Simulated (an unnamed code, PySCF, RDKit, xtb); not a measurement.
# Isomers of TaH2Cl3O2, a sample narrowed down, part 2 of 2

Which of a sample of isomers of TaH2Cl3O2 is the most stable in the gas at 298.15 K, and what are its properties? The sample is small against all isomers, and the most stable one of this formula need not be in it. One structure proposed beforehand is put among the starts (marked given), to see whether the search confirms or beats it.

xtb, the unnamed code and PySCF; isolated molecules. The steps go on from the part before.

### 12 Density, orbitals and dipole (PBE0/def2-SVPD)

Contents of input.yaml:

```yaml
crystal:
  periodic: [false, false, false]
  atoms:
    - {symbol: Cl, position_ang: [-1.625226, -1.000892, -1.560478]}
    - {symbol: Cl, position_ang: [0.525165, 1.462409, -2.002899]}
    - {symbol: Cl, position_ang: [-0.920727, 2.089312, 0.896826]}
    - {symbol: O, position_ang: [1.596610, -0.384761, 0.014906]}
    - {symbol: O, position_ang: [-0.661764, -0.893476, 1.300249]}
    - {symbol: Ta, position_ang: [-0.202816, 0.163124, -0.159265]}
    - {symbol: H, position_ang: [2.263672, -0.048824, -0.598391]}
    - {symbol: H, position_ang: [-0.882714, -1.443991, 2.053154]}
basis:
  gaussian:
    orbitals: def2-SVPD
hamiltonian:
  xc: pbe0
output:
  forces: true
  orbitals: {seedname: orbitals}
```

Run with:

```bash
$ dft run input.yaml --threads 2 --pin off --max-ram 5220MiB --events-out events.jsonl --progress --plain --runs-dir runs
```

Standard output, cut to the lines that bear on the results:

```text
Warning: RAYON_NUM_THREADS=2 ignored (pool sized by the plan → 2); use --threads N
Functional definition: PBE0
  name "PBE0"
[...]
1655 factors; integrals over basis functions are off by at most 9.3e-4 eV
[...]
mean field -43223.15458845 eV, -1588.4216334191 hartree, gradient 3.4e-5 eV, S^2 0.000000; 0 other end points of the search recorded, 0 dependent functions left out
[...]
reference -43223.15463145 eV, -1588.4216349993 hartree; 41, 41 occupied and 137, 137 virtual orbitals, 1655 factors
Total energy: -43223.15463145 eV, -1588.4216349993 hartree
Atom 0 at    -1.625226    -1.000892    -1.560478 Å, force    -0.045936    -0.047644    -0.066648 eV/Å
Atom 1 at     0.525165     1.462409    -2.002899 Å, force     0.041899     0.107511    -0.147037 eV/Å
Atom 2 at    -0.920727     2.089312     0.896826 Å, force    -0.015963     0.084361     0.038154 eV/Å
Atom 3 at     1.596610    -0.384761     0.014906 Å, force     0.193975    -0.009818    -0.043138 eV/Å
Atom 4 at    -0.661764    -0.893476     1.300249 Å, force    -0.045538    -0.173749     0.231034 eV/Å
Atom 5 at    -0.202816     0.163124    -0.159265 Å, force    -0.068797     0.009934     0.007340 eV/Å
Atom 6 at     2.263672    -0.048824    -0.598391 Å, force    -0.078064    -0.038654     0.070721 eV/Å
Atom 7 at    -0.882714    -1.443991     2.053154 Å, force     0.018424     0.068059    -0.090427 eV/Å
Dipole moment:     0.143536    -0.413822     0.479237 e Å
```

Wall time 9.3 s (2 threads of Arm Neoverse V1, shared host); peak memory 0.59 GiB.

### 13 Electronic excitations (TD-PBE0/def2-SVPD)

An in-house driver calls PySCF's response routines at TD-PBE0/def2-SVPD; it has no typed input.

Standard output:

```text
coarse grid: 43128 points
cycle   1  E = -1587.9749633551  dE = -1.227e+01  |g| = 1.366e+00  |ddm| = 8.603e+00
cycle   2  E = -1587.2823470477  dE =  6.926e-01  |g| = 2.119e+00  |ddm| = 3.257e+00
cycle   3  E = -1588.4147881070  dE = -1.132e+00  |g| = 1.736e-01  |ddm| = 2.082e+00
cycle   4  E = -1588.4057812424  dE =  9.007e-03  |g| = 2.685e-01  |ddm| = 3.991e-01
cycle   5  E = -1588.4213043348  dE = -1.552e-02  |g| = 3.023e-02  |ddm| = 2.265e-01
cycle   6  E = -1588.4215147702  dE = -2.104e-04  |g| = 6.985e-03  |ddm| = 4.337e-02
cycle   7  E = -1588.4215263219  dE = -1.155e-05  |g| = 3.200e-03  |ddm| = 1.059e-02
cycle   8  E = -1588.4215281509  dE = -1.829e-06  |g| = 1.227e-03  |ddm| = 3.311e-03
final grid: 83952 points
cycle   9  E = -1588.4216488517  dE =  8.704e-07  |g| = 2.354e-03  |ddm| = 4.122e-03
cycle  10  E = -1588.4216447741  dE =  4.078e-06  |g| = 4.868e-03  |ddm| = 6.382e-03
cycle  11  E = -1588.4216501276  dE = -5.353e-06  |g| = 1.843e-04  |ddm| = 4.229e-03
cycle  12  E = -1588.4216501361  dE = -8.497e-09  |g| = 5.272e-05  |ddm| = 2.431e-04
cycle  13  E = -1588.4216501366  dE = -5.043e-10  |g| = 1.304e-05  |ddm| = 4.912e-05
converged SCF energy = -1588.4216501366

Static polarisability (au): isotropic 95.483, principal 84.328 98.725 103.396

Singlet excitations
state   eV       nm        f      main configurations
  1   4.6029    269.4   0.00077   H->L+1 0.91, H-1->L 0.08
  2   4.6879    264.5   0.00359   H->L 0.63, H-1->L+1 0.36
  3   4.7409    261.5   0.00661   H-1->L 0.90, H->L+1 0.08
  4   5.2441    236.4   0.05983   H-1->L+1 0.52, H->L 0.27, H-2->L+1 0.17
  5   5.3161    233.2   0.00621   H-2->L 0.77, H-3->L+1 0.21
  6   5.3523    231.6   0.00368   H-3->L 0.52, H-2->L+1 0.40
  7   5.4605    227.1   0.00856   H-3->L+1 0.36, H-4->L+1 0.36, H->L+2 0.16
  8   5.4899    225.8   0.01868   H-2->L+1 0.30, H-4->L 0.30, H-3->L 0.29

Triplet excitations (Tamm-Dancoff, eV): 4.2870 4.4540 4.5819
```

The roots found:

```csv
excited state,energy (eV),strength
1,4.603,0.0008
2,4.688,0.0036
3,4.741,0.0066
4,5.244,0.0598
5,5.316,0.0062
6,5.352,0.0037
7,5.460,0.0086
8,5.490,0.0187
```

### 14 The cation at the same geometry (PBE0/def2-SVPD)

Contents of input.yaml:

```yaml
crystal:
  periodic: [false, false, false]
  atoms:
    - symbol: Cl
      position_ang: [-1.625226, -1.000892, -1.560478]
    - symbol: Cl
      position_ang: [0.525165, 1.462409, -2.002899]
    - symbol: Cl
      position_ang: [-0.920727, 2.089312, 0.896826]
    - symbol: O
      position_ang: [1.596610, -0.384761, 0.014906]
    - symbol: O
      position_ang: [-0.661764, -0.893476, 1.300249]
    - symbol: Ta
      position_ang: [-0.202816, 0.163124, -0.159265]
    - symbol: H
      position_ang: [2.263672, -0.048824, -0.598391]
    - symbol: H
      position_ang: [-0.882714, -1.443991, 2.053154]
basis:
  gaussian:
    orbitals: def2-SVPD
total_charge: 1
magnetization:
  spin_polarized: true
  initial_magnetization: 1
hamiltonian:
  xc: {name: PBE0}
```

Run with:

```bash
$ dft run input.yaml --threads 2 --pin off --max-ram 5220MiB --events-out events.jsonl --progress --plain --runs-dir runs
```

Standard output:

```text
Warning: RAYON_NUM_THREADS=2 ignored (pool sized by the plan → 2); use --threads N
[... 2 set-up lines as earlier in the session ...]
  parameter a = 0.25
  parameter kappa = 0.804
  parameter beta = 0.06672455060314922
  exchange = (1 - a)*pbe_x(kappa = kappa, mu = beta*pi^2/3) + a*exact_x
  correlation = pbe_c(beta = beta)
1655 factors; integrals over basis functions are off by at most 9.3e-4 eV
mean field evaluation 1: about -43195.5454 eV, gradient 6.8e1 eV
mean field evaluation 2: about -42960.6386 eV, gradient 2.2e2 eV
mean field evaluation 4: about -43211.3630 eV, gradient 1.4e1 eV
mean field evaluation 8: about -43212.4452 eV, gradient 8.1e-1 eV
mean field evaluation 16: about -43212.4499 eV, gradient 1.9e-2 eV
mean field evaluation 32: about -43212.4500 eV, gradient 3.8e-5 eV
mean field -43212.44995785 eV, -1588.0282455006 hartree, gradient 7.9e-6 eV, S^2 0.760670; 6 other end points of the search recorded, 0 dependent functions left out
reference -43212.45000536 eV, -1588.0282472463 hartree; 41, 40 occupied and 137, 138 virtual orbitals, 1655 factors
Total energy: -43212.45000536 eV, -1588.0282472463 hartree
```

It took 32 s on 2 threads of Arm Neoverse V1, shared host; peak memory 0.85 GiB.

Difference from the parent: 10.70 eV.

### 15 The anion at the same geometry (PBE0/def2-SVPD)

Changes to input.yaml since step 14:

```diff
@@ -1 +1,3 @@
+basis:
+  gaussian: {orbitals: def2-SVPD}
 crystal:
@@ -19,10 +21,5 @@
       position_ang: [-0.882714, -1.443991, 2.053154]
-basis:
-  gaussian:
-    orbitals: def2-SVPD
-total_charge: 1
-magnetization:
-  spin_polarized: true
-  initial_magnetization: 1
-hamiltonian:
-  xc: {name: PBE0}
+total_charge: -1
+magnetization: {spin_polarized: true, initial_magnetization: 1}
+hamiltonian: {xc: pbe0}
+scf: {lower_state_search: "off"}
```

Run with:

```bash
$ dft run input.yaml --threads 2 --pin off --max-ram 5220MiB --events-out events.jsonl --progress --plain --runs-dir runs
```

Standard output, cut to the lines that bear on the results:

```text
Warning: RAYON_NUM_THREADS=2 ignored (pool sized by the plan → 2); use --threads N
[... 2 set-up lines as earlier in the session ...]
[...]
1655 factors; integrals over basis functions are off by at most 9.3e-4 eV
[...]
mean field -43224.29326777 eV, -1588.4634791124 hartree, gradient 3.5e-6 eV, S^2 0.752754; 0 other end points of the search recorded, 0 dependent functions left out
reference -43224.29330439 eV, -1588.4634804579 hartree; 42, 41 occupied and 136, 137 virtual orbitals, 1655 factors
Total energy: -43224.29330439 eV, -1588.4634804579 hartree
Checks for a lower state left out: stability, starts, cluster_reference, orbital_swaps, neighbouring_geometries, increment
```

Wall time 20 s (2 threads of Arm Neoverse V1, shared host); peak memory 0.8 GiB.

Parent less the species with the added electron: 1.14 eV.

### 16 The triplet at the same geometry (PBE0/def2-SVPD)

Changes to input.yaml since step 15:

```diff
@@ -1,3 +1 @@
-basis:
-  gaussian: {orbitals: def2-SVPD}
 crystal:
@@ -21,5 +19,9 @@
       position_ang: [-0.882714, -1.443991, 2.053154]
-total_charge: -1
-magnetization: {spin_polarized: true, initial_magnetization: 1}
-hamiltonian: {xc: pbe0}
-scf: {lower_state_search: "off"}
+basis:
+  gaussian:
+    orbitals: def2-SVPD
+magnetization:
+  spin_polarized: true
+  initial_magnetization: 2
+hamiltonian:
+  xc: {name: PBE0}
```

Run with:

```bash
$ dft run input.yaml --threads 2 --pin off --max-ram 5220MiB --events-out events.jsonl --progress --plain --runs-dir runs
```

Standard output, cut to the lines that bear on the results:

```text
Warning: RAYON_NUM_THREADS=2 ignored (pool sized by the plan → 2); use --threads N
[... 7 set-up lines as earlier in the session ...]
1655 factors; integrals over basis functions are off by at most 9.3e-4 eV
mean field evaluation 1: about -43207.4161 eV, gradient 5.5e1 eV
mean field evaluation 2: about -43099.6392 eV, gradient 1.6e2 eV
mean field evaluation 4: about -43217.9190 eV, gradient 1.0e1 eV
mean field evaluation 8: about -43218.4476 eV, gradient 5.6e-1 eV
mean field evaluation 16: about -43218.5765 eV, gradient 2.1e-1 eV
mean field evaluation 32: about -43218.7757 eV, gradient 4.0e-5 eV
mean field -43218.77572572 eV, -1588.2607131818 hartree, gradient 4.9e-6 eV, S^2 2.006443; 6 other end points of the search recorded, 0 dependent functions left out
reference -43218.77576817 eV, -1588.2607147418 hartree; 42, 40 occupied and 136, 138 virtual orbitals, 1655 factors
Total energy: -43218.77576817 eV, -1588.2607147418 hartree
```

It took 44 s on 2 threads of Arm Neoverse V1, shared host; peak memory 0.86 GiB.

It lies 4.38 eV above the singlet.

### 17 Outcome

The summary covers parts 1 to 2.

```
                                           quantity                                                                   value
                             lowest structure found                               [OH][Ta]([OH])([Cl])([Cl])[Cl] ‡, singlet
                                             funnel  10 starts, 5 minima at GFN2-xTB, 6 screening runs, 3 relaxed, 1 ranked
                     dipole moment (PBE0/def2-SVPD)                                                                  3.12 D
                       HOMO energy (PBE0/def2-SVPD)                                                                -8.78 eV
                       LUMO energy (PBE0/def2-SVPD)                                                                -2.81 eV
                     HOMO–LUMO gap (PBE0/def2-SVPD)                                                                 5.97 eV
              lowest excitation (TD-PBE0/def2-SVPD)                                                     4.60 eV (f = 0.001)
       strongest of the states computed, same level                                                     5.24 eV (f = 0.060)
lowest triplet excitation, same level, Tamm-Dancoff                                                                 4.29 eV
                         vertical ionisation energy                                                                10.70 eV
                         vertical electron affinity                                                                 1.14 eV
                      vertical triplet less singlet                                                                +4.38 eV
```

In words: The lowest structure found is `[OH][Ta]([OH])([Cl])([Cl])[Cl]` ‡. Only this structure reached the final ranking, so no rival was compared at the last level. Spin-orbit coupling, which matters for elements this heavy, is left out. The structure proposed beforehand is the winner. Lowest found is not proven lowest: the search is finite, and each finalist counts with one conformer. Only 1 drawn pattern was tried, so whole families of isomers are missing, and the result ranks this sample alone.

‡ marks the bonded skeleton alone, with all bonds drawn single: no Lewis structure was assigned that passes a check against the bond lengths.
